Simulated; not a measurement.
# CdSb2C (II-IV-V2 ordering on wurtzite lattice): maximally localised Wannier functions, part 2 of 4

Aim: build maximally localised Wannier functions for CdSb2C (II-IV-V2 ordering on wurtzite lattice) from several sets of trial orbitals, and check spreads and centres, and how well the models interpolate the bands. The runs, in order: PBE, anion s p, 6×6×2; PBE, anion s p, 12×12×4; PBE, anion p, 6×6×2; PBE, all s p, disentangled, 6×6×2; PBE, metal d and anion p, 6×6×2; PBE, metal d, 6×6×2; r2SCAN, anion s p, 6×6×2; r2SCAN, metal d, 6×6×2 (level, trial orbitals, Wannier mesh).

Plane waves, PAW; no spin-orbit coupling unless a run is so named. Earlier steps stand in the parts before.

## (4) PBE, anion p, 6×6×2

input.yaml

```yaml
crystal:
  lattice:
    - [3.883611167, 0.0, 0.0]
    - [-1.9418055835, 3.363305929, 0.0]
    - [0.0, 0.0, 7.3834847372]
  atoms:
    - { symbol: Cd, position: [0.3333333333, 0.6666666667, 0.0322846902] }
    - { symbol: C, position: [0.6666666667, 0.3333333333, 0.5058247428] }
    - { symbol: Sb, position: [0.3333333333, 0.6666666667, 0.4101986063] }
    - { symbol: Sb, position: [0.6666666667, 0.3333333333, 0.8016919608] }
kpoints:
  mp_grid: { grid: [6, 6, 4] }
  band_path:
    path:
      - [[0.0, 0.0, 0.0], [0.5, 4.947858970582e-18, -3.578513093734e-19], [0.3333333333333, 0.3333333333333, -1.302660979899e-18], [0.0, 0.0, 0.0], [-1.253842679219e-35, -1.15271858232e-35, 0.5], [0.5, 4.75077092817e-18, 0.5], [0.3333333333333, 0.3333333333333, 0.5], [-1.253842679219e-35, -1.15271858232e-35, 0.5]]
      - [[0.5, 4.75077092817e-18, 0.5], [0.5, 4.947858970582e-18, -3.578513093734e-19]]
      - [[0.3333333333333, 0.3333333333333, 0.5], [0.3333333333333, 0.3333333333333, -1.302660979899e-18]]
    npoints: 10
hamiltonian:
  xc: pbe
scf:
  occupations: { method: fermi_dirac, width: 0.02 }
  n_extra_bands: 6
output:
  forces: false
  stress: false
  eigenvalues: true
  wannier:
    kmesh: [6, 6, 2]
    projections: [{ species: C, l: p, shell: 2 }, { species: Sb, l: p, shell: 5 }]
    minimise: true
    write_hr: true
    conv_tol: 1.0e-08
    max_iter: 3000
```

On the command line:

```
dft run input.yaml --threads 4 --pin off --max-ram 3686MiB --backend cpu --events-out ev --progress --plain --runs-dir out
```

Log, cut to the lines that bear on the results:

```text
Warning: RAYON_NUM_THREADS=4 ignored (pool sized by the plan → 4); use --threads N
scf.n_extra_bands = 6 over 27 filled bands (N_el = 54.0): the run solves 33 bands
[...]
Pseudopotentials: kind: paw
Pseudopotential: Cd, paw, valence charge 20, recommended cutoff 420 eV (normal), Cd.paw
Pseudopotential: C, paw, valence charge 4, recommended cutoff 420 eV (normal), C.paw
Pseudopotential: Sb, paw, valence charge 15, recommended cutoff 420 eV (normal), Sb.paw
Functional definition: PBE
[...]
Crystal: 4 atoms, lattice volume = 96.441 Å³
Basis set: ecut = 420 eV, 1897 PW (Γ)
[...]
Free energy (F): -21470.821640 eV
[...]
E sigma→0 (E₀):  -21470.820602 eV
Entropy (-TS):   -0.002075 eV (-0.519 meV/atom)
Fermi energy:    10.198234 eV
[...]
--- Band table (eV; the first three rows and the last of 24) ---
[...]
Wannier search: line search 1 of at most 3000: gauge-dependent spread (as the search counts it) 3.4611526 Å², largest recent change 8.5e-1 Å² and fall left 3.3e-3 Å² against conv_tol 1.0e-8 Å², 0 stops escaped
WARN: <dir> 136 periodic images of 136 elements of H(R) lie 4.88e-4 to 1.95e-3 Å beyond their element's nearest image, near the 9.77e-4 Å window within which an element is shared among its images; whether they share it moves the interpolated H(k) by 1.2e-1 eV (Frobenius norm, root mean [...]
```

Wall time 8.7 s (4 threads of Arm Neoverse V1, shared host); peak memory 0.45 GiB.

wannier.win names the bands that the functions span: combinations of 23-33 (counted from 1; 27 are filled by count, though the bands overlap). Combinations are drawn from entangled bands, so such a model needn't follow any one band.

The head of wannier.spreads.toml:

```toml
omega_i_ang2 = 30.688300879599232
omega_d_ang2 = 0.3032284789149004
omega_od_ang2 = 3.091072090959646
omega_total_ang2 = 34.08260144947378
least_projectability = 0.23650143169753177
b_vectors_match_mmn = true
n_iter = 57
converged = true
rejected_fitted_steps = 0
```

The functions (centres in Å, on-site energies from the highest level of the last filled band):

```
n       x      y      z  spread (Å²)  on-site (eV)  nearest atoms  distance (Å)
1   2.013  1.162  3.889        3.321        -2.763             C2          0.17
2   1.843  1.211  3.721        3.074        -2.501             C2          0.13
3   1.970  0.990  3.721        3.074        -2.501             C2          0.13
4  -0.246  2.385  2.750        4.115        -1.451            Sb3          0.40
5   0.246  2.384  2.750        4.116        -1.455            Sb3          0.40
6   0.000  1.957  2.750        4.115        -1.451            Sb3          0.40
7   1.945  1.123  6.585        4.939        -1.638            Sb4          0.67
8   1.879  1.220  6.171        3.664        -2.962            Sb4          0.28
9   1.996  1.017  6.171        3.664        -2.962            Sb4          0.28
```

The largest hoppings ⟨m, 0|H|n, R⟩, one of each Hermitian pair (signs follow the phases of the functions):

```
m  n      R  distance (Å)  t (eV)
2  4  0 0 0          2.59   2.338
6  3  0 1 0          2.59   2.338
1  7  0 0 0          2.70   2.245
1  5  1 0 0          2.70  -1.499
3  5  1 0 0          2.75   1.327
2  5  1 0 0          2.75   1.327
8  8  1 0 0          3.88   0.945
9  9  1 1 0          3.88   0.944
```

Interpolated bands at the corners of the path, eV from the highest level of the last filled band (the lowest 1 left out):

```
point     e2     e3     e4     e5     e6    e7    e8    e9
    Γ  -4.32  -3.24  -2.52  -0.32   0.21  0.21  0.95  0.95
    M  -6.02  -5.58  -4.62  -1.89  -1.33  0.36  1.83  2.14
    K  -5.54  -5.44  -4.79  -3.89   0.89  1.06  1.33  1.55
    Γ  -4.32  -3.24  -2.52  -0.32   0.21  0.21  0.95  0.95
    A  -4.29  -4.29  -3.17  -0.08  -0.08  0.49  1.30  1.30
    L  -5.52  -5.41  -3.88  -2.10  -1.65  0.52  2.90  3.11
    H  -6.32  -4.92  -4.35  -3.32  -0.82  0.90  1.33  3.16
    A  -4.29  -4.29  -3.17  -0.08  -0.08  0.49  1.30  1.30
    L  -5.52  -5.41  -3.88  -2.10  -1.65  0.52  2.90  3.11
    M  -6.02  -5.58  -4.62  -1.89  -1.33  0.36  1.83  2.14
    H  -6.32  -4.92  -4.35  -3.32  -0.82  0.90  1.33  3.16
    K  -5.54  -5.44  -4.79  -3.89   0.89  1.06  1.33  1.55
```

Along the path each interpolated band stays within 0.37, 0.20, 0.44, 0.79, 0.53, 0.34, 0.62, 0.60, 0.22 eV of the nearest computed level, from the lowest band up.

The least projectability is 0.24: some state is hardly reached by the trial orbitals.

## (5) PBE, all s p, disentangled, 6×6×2

Changes to input.yaml since step 4:

```diff
@@ -22,3 +22,3 @@
   occupations: { method: fermi_dirac, width: 0.02 }
-  n_extra_bands: 6
+  n_extra_bands: 16
 output:
@@ -29,3 +29,9 @@
     kmesh: [6, 6, 2]
-    projections: [{ species: C, l: p, shell: 2 }, { species: Sb, l: p, shell: 5 }]
+    projections:
+      - { species: C, l: s, shell: 2 }
+      - { species: C, l: p, shell: 2 }
+      - { species: Sb, l: s, shell: 5 }
+      - { species: Sb, l: p, shell: 5 }
+      - { species: Cd, l: s, shell: 5 }
+      - { species: Cd, l: p, shell: 5 }
     minimise: true
@@ -34 +40,2 @@
     max_iter: 3000
+    disentanglement: { window: [-14.37, 27.63], frozen_window: [3.63, 13.13] }
```

On the command line:

```
dft run input.yaml --threads 4 --pin off --max-ram 3686MiB --backend cpu --events-out ev --progress --plain --runs-dir out
```

Log:

```text
Warning: RAYON_NUM_THREADS=4 ignored (pool sized by the plan → 4); use --threads N
Cd: the file doesn't list 5p, so it is added from the neutral free atom; the dataset's partial waves leave at most 1.3e-2 of an orbital's norm unspanned inside its sphere
scf.n_extra_bands = 16 over 27 filled bands (N_el = 54.0): the run solves 43 bands
Engine: dft, aarch64-unknown-linux-gnu
Pseudopotentials: kind: paw
Pseudopotential: Cd, paw, valence charge 20, recommended cutoff 420 eV (normal), Cd.paw
Pseudopotential: C, paw, valence charge 4, recommended cutoff 420 eV (normal), C.paw
Pseudopotential: Sb, paw, valence charge 15, recommended cutoff 420 eV (normal), Sb.paw
Functional definition: PBE
  parameter kappa = 0.804
  parameter beta = 0.06672455060314922
  exchange = pbe_x(kappa = kappa, mu = beta*pi^2/3)
  correlation = pbe_c(beta = beta)
Crystal: 4 atoms, lattice volume = 96.441 Å³
Basis set: ecut = 420 eV, 1897 PW (Γ)
Bands: 43, of which v1, the nominal top of the filled ones, is band 27 counted from 1 (26 counted from 0)
Symmetry: 6 space group operations
Space group: P3m1 (ITA 156), of the structure as read, at distance tolerance 4.6e-5 Å
k-points: 24 of 144 (time reversal used)
Non-local potential: Cd, projectors of the file, l = 0: 3, l = 1: 2, l = 2: 2, l = 3: 1
Non-local potential: C, projectors of the file, l = 0: 2, l = 1: 2, l = 2: 1
Non-local potential: Sb, projectors of the file, l = 0: 2, l = 1: 2, l = 2: 2, l = 3: 2
PAW form: soft (Blöchl's): semilocal exchange-correlation on the pseudo side does not see the compensation charge
PAW one-centre angular grid: Cd, 590 points (default); XC on 64 Gauss nodes
PAW one-centre angular grid: C, 110 points (default); XC on 64 Gauss nodes
PAW one-centre angular grid: Sb, 590 points (default); XC on 64 Gauss nodes
Initial density: superposition of atomic densities (neutral atoms: chi_scale 0, normalization atom), corrected by the library's trained network
Initial wavefunctions: pseudopotential atomic-orbital guess
Functional: x = pbe(κ = 0.804, μ = 0.2195149727645171), c = pbe(β = 0.06672455060314922)
SCF iter   1: F=—  HF=-21470.826710 eV  |F-HF|=—  |Δ(HF+E_count)|=         —  Δρ=3.73e-3  dr2=3.46e-2  ethr=1.77e-3  ⟨swp⟩=7.1  Hψ=4977  notcnv=0  defer=128
preconditioner: auto → LDOS  [insulator: Δε(μ)=0.067 eV  Ē_g=14.123 eV  σ=0.020 eV  W_gap=0.67  n_scr=22 (ndim 8)  ℏωp=19.3 eV  f_vac=0.018  D(μ)=1.38/eV (n_scr^D=2)  ε∞_Penn≈2.9  β→1.0]
SCF iter   2: F=—  HF=-21470.825026 eV  |F-HF|=—  |Δ(HF+E_count)|=   1.68e-3  Δρ=2.96e-3  dr2=1.29e-2  ethr=6.41e-5  ⟨swp⟩=3.0  Hψ=1772  notcnv=0  defer=220
SCF iter   3: F=—  HF=-21470.821885 eV  |F-HF|=—  |Δ(HF+E_count)|=   3.14e-3  Δρ=8.55e-4  dr2=1.49e-3  ethr=2.38e-5  ⟨swp⟩=2.2  Hψ=1291  notcnv=0  defer=220
SCF iter   4: F=—  HF=-21470.821661 eV  |F-HF|=—  |Δ(HF+E_count)|=   2.24e-4  Δρ=2.31e-4  dr2=8.90e-5  ethr=2.77e-6  ⟨swp⟩=2.0  Hψ=950  notcnv=0  defer=220
SCF iter   5: F=—  HF=-21470.821642 eV  |F-HF|=—  |Δ(HF+E_count)|=   1.88e-5  Δρ=1.09e-4  dr2=2.13e-5  ethr=1.65e-7  ⟨swp⟩=2.0  Hψ=1363  notcnv=0  defer=220
SCF iter   6: F=—  HF=-21470.821639 eV  |F-HF|=—  |Δ(HF+E_count)|=   2.44e-6  Δρ=3.23e-5  dr2=1.26e-6  ethr=3.95e-8  ⟨swp⟩=2.2  Hψ=1329  notcnv=0  defer=220
SCF iter   7: F=—  HF=-21470.821640 eV  |F-HF|=—  |Δ(HF+E_count)|=   2.38e-7  Δρ=1.12e-5  dr2=1.34e-7  ethr=2.33e-9  ⟨swp⟩=2.3  Hψ=1176  notcnv=0  defer=220
SCF iter   8: F=-21470.821640 eV  HF=-21470.821640 eV  |F-HF|=6.77e-10  |Δ(HF+E_count)|=   1.16e-8  Δρ=2.59e-6  dr2=6.89e-9  ethr=1.85e-10  ⟨swp⟩=11.9  Hψ=4916  notcnv=0
SCF 1 converged in 8 iterations: F = -21470.821640 eV  dr2 = 6.89e-9
NSCF: frozen V_eff on 93 k-points
NSCF: frozen V_eff on 17 k-points
the Wannier pass solved 17 of the 72 points of its mesh, and has the states at the others by symmetry: states obtained by the crystal's operations at points that were solved too leave a residual of 3.70e-13 eV (read by the count's bands and the next), within 8.33e-6 eV
NSCF: frozen V_eff on 17 k-points
the Wannier pass solved 17 of the 72 points of its mesh, and has the states at the others by symmetry: states obtained by the crystal's operations at points that were solved too leave a residual of 4.17e-13 eV (read by the count's bands and the next), within 8.33e-6 eV
SCF converged after 8 iterations
Free energy (F): -21470.821640 eV
Harris-Foulkes:  -21470.821640 eV  (|F-HF|=6.77e-10)
Internal energy: -21470.819564 eV  (E = F + TS)
E sigma→0 (E₀):  -21470.820602 eV
Entropy (-TS):   -0.002075 eV (-0.519 meV/atom)
Fermi energy:    10.198235 eV
--- Per-component energies (eV) ---
  E_band       = -816.090298
  E_kinetic    = 1001.078281
  E_local      = -7172.237335  (includes V_loc(G=0)·N_el)
  E_nonlocal   = 785.677876
  E_hartree    = 3288.118520
  E_xc         = -500.162465
  E_vxc        = -471.731898  (∫ρ·V_xc dr)
  E_paw        = -13332.482533  (= ΣΔE_a)
  E_vpaw       = -1535.112427  (= ΣTr[D̂ρ^β])
  E_aug_tail   = 0.000014  (compensation charges beyond the density's cutoff)
  E_ewald      = -5540.811921
  E_smearing   = -0.002075  (= −TS)
  E_closure    = -0.000000  (closes the sum)
  Σ components = -21470.821640   (vs F -21470.821640, Δ=0.00e0)
--- Band table (eV; the first three rows and the last of 24) ---
  k-point 0: bands = ["-93.0568", "-54.1155", "-54.1155", "-54.1007", "-19.6108", "-19.6108", "-19.5764", "-19.5683", "-19.5683", "-19.0529", "-19.0239", "-19.0239", "-19.0037", "-19.0037", "-3.7044", "-0.4167", "0.8711", "0.9296", "0.9296", "1.0662", "1.0662", "2.3624", "7.3894", "7.3894", "7.5606", "8.5391", "10.8584", "11.9182", "11.9182", "12.6593", "12.6593", "14.1275", "16.4713", "16.8732", "16.8732", "17.2419", "18.5205", "18.5205", "19.0302", "20.1098", "20.1098", "20.2696", "21.7984"]
  k-point 1: bands = ["-93.0568", "-54.1155", "-54.1155", "-54.1007", "-19.6108", "-19.6108", "-19.5764", "-19.5683", "-19.5683", "-19.0529", "-19.0239", "-19.0239", "-19.0037", "-19.0037", "-3.6783", "-0.6002", "0.8147", "0.9293", "0.9293", "1.0659", "1.0659", "2.9476", "6.6180", "7.4019", "7.4019", "8.5332", "11.6255", "11.7483", "11.7483", "12.8552", "12.8552", "14.4052", "16.3620", "16.5965", "16.5965", "17.2495", "18.7788", "19.0254", "19.0254", "20.0529", "20.4438", "20.4438", "21.5777"]
  k-point 2: bands = ["-93.0568", "-54.1155", "-54.1155", "-54.1007", "-19.6108", "-19.6108", "-19.5764", "-19.5683", "-19.5683", "-19.0529", "-19.0239", "-19.0239", "-19.0037", "-19.0037", "-3.6510", "-0.7630", "0.7847", "0.9290", "0.9290", "1.0657", "1.0657", "3.7239", "5.6056", "7.4143", "7.4143", "8.5276", "11.6218", "11.6218", "12.1776", "13.0102", "13.0102", "15.1077", "15.8517", "16.3793", "16.3793", "17.1904", "18.6063", "19.8975", "19.8975", "20.0384", "20.2008", "20.2008", "21.0686"]
  k-point 23: bands = ["-93.0568", "-54.1163", "-54.1163", "-54.1006", "-19.6065", "-19.5980", "-19.5731", "-19.5730", "-19.5643", "-19.0436", "-19.0267", "-19.0263", "-18.9966", "-18.9960", "-1.6648", "0.0276", "0.3651", "0.8694", "1.0684", "1.0792", "1.1698", "2.5421", "4.6297", "5.3593", "6.7887", "7.3150", "8.3856", "10.8817", "11.5440", "12.4862", "13.0642", "13.4676", "14.8642", "16.8950", "17.1227", "19.1993", "20.0555", "20.6221", "20.6506", "21.1440", "21.4522", "22.5102", "23.6623"]
Wannier search: line search 1 of at most 3000: gauge-dependent spread (as the search counts it) 11.3711753 Å², largest recent change 5.3e0 Å² and fall left 6.0e-2 Å² against conv_tol 1.0e-8 Å², 0 stops escaped
```

Wall time 17 s (4 threads of Arm Neoverse V1, shared host); peak memory 0.5 GiB.

The windows are typed on the program's own energy scale, on which the last band filled by count tops at 11.71 eV (the bands overlap, so it is not filled everywhere).

The head of wannier.spreads.toml:

```toml
omega_i_ang2 = 22.8777018618282
omega_d_ang2 = 0.06094403213277329
omega_od_ang2 = 3.97365254537496
omega_total_ang2 = 26.912298439335935
least_projectability = 0.4701026599027493
b_vectors_match_mmn = true
n_iter = 45
converged = true
rejected_fitted_steps = 0
dis_converged = true
dis_n_iter = 965
dis_n_moved = 0
dis_level_miss = 0.010583027899215131
```

The functions (centres in Å, on-site energies from the highest level of the last filled band):

```
 n       x      y       z  spread (Å²)  on-site (eV)  nearest atoms  distance (Å)
 1   1.583  0.914   3.863        1.034        -4.883             C2          0.43
 2   1.942  1.121   3.273        1.016        -4.381             C2          0.46
 3   2.301  0.914   3.863        1.034        -4.883             C2          0.43
 4   1.942  1.536   3.863        1.034        -4.883             C2          0.43
 5  -0.685  2.637   2.793        1.615        -2.668            Sb3          0.82
 6   2.601  0.741   5.687        1.823        -2.781            Sb4          0.80
 7   0.000  2.242   3.898        1.836        -2.718            Sb3          0.87
 8   0.685  2.637   2.793        1.615        -2.668            Sb3          0.82
 9   0.000  1.452   2.793        1.615        -2.668            Sb3          0.82
10   1.942  1.121   6.648        1.665        -1.403            Sb4          0.73
11   1.283  0.741   5.687        1.823        -2.781            Sb4          0.80
12   1.942  1.882   5.687        1.823        -2.781            Sb4          0.80
13   0.690  2.641   0.610        2.302         0.446            Cd1          0.88
14   0.000  2.242  -0.651        2.073         0.682            Cd1          0.89
15  -0.690  2.641   0.610        2.302         0.446            Cd1          0.88
16   0.000  1.445   0.610        2.302         0.446            Cd1          0.88
```

The largest hoppings ⟨m, 0|H|n, R⟩, one of each Hermitian pair (signs follow the phases of the functions):

```
 m   n      R  distance (Å)  t (eV)
10  11  0 0 0          1.23   2.392
10  12  0 0 0          1.23  -2.392
 6  10  0 0 0          1.23  -2.392
 5   9  0 0 0          1.37   2.338
 5   8  0 0 0          1.37  -2.338
 8   9  0 0 0          1.37   2.338
 3   4  0 0 0          0.72  -2.256
 1   3  0 0 0          0.72  -2.256
 1   4  0 0 0          0.72  -2.256
 5   7  0 0 0          1.36  -2.080
 7   9  0 0 0          1.36   2.080
 7   8  0 0 0          1.36  -2.080
 1  11  0 0 0          1.86   2.069
 4  12  0 0 0          1.86  -2.069
```

Interpolated bands at the corners of the path, eV from the highest level of the last filled band (the lowest 8 left out):

```
point     e9    e10    e11   e12   e13   e14   e15   e16
    Γ   0.21   0.21   0.95  0.95  3.13  5.27  5.78  5.78
    M  -1.33   0.05   1.10  1.95  2.46  4.10  5.09  5.97
    K  -0.68   0.80   1.06  1.76  3.16  3.71  5.08  5.94
    Γ   0.21   0.21   0.95  0.95  3.13  5.27  5.78  5.78
    A  -0.08   0.47   1.30  1.30  3.59  4.53  5.64  5.64
    L  -1.65  -1.00  -0.02  3.05  3.46  4.34  5.25  5.81
    H  -0.82  -0.16   0.78  1.36  2.37  3.29  6.27  6.96
    A  -0.08   0.47   1.30  1.30  3.59  4.53  5.64  5.64
    L  -1.65  -1.00  -0.02  3.05  3.46  4.34  5.25  5.81
    M  -1.33   0.05   1.10  1.95  2.46  4.10  5.09  5.97
    H  -0.82  -0.16   0.78  1.36  2.37  3.29  6.27  6.96
    K  -0.68   0.80   1.06  1.76  3.16  3.71  5.08  5.94
```

Along the path each interpolated band stays within 0.25, 0.50, 0.42, 0.02, 0.04, 0.02, 0.13, 0.17, 0.04, 0.15, 0.06, 0.43 and so on, 0.92 at most for the rest, eV of the nearest computed level, from the lowest band up; bands outside the frozen window needn't match, and between the mesh's points a coarse mesh lets the others stray too.

[end of part 2 of 4]
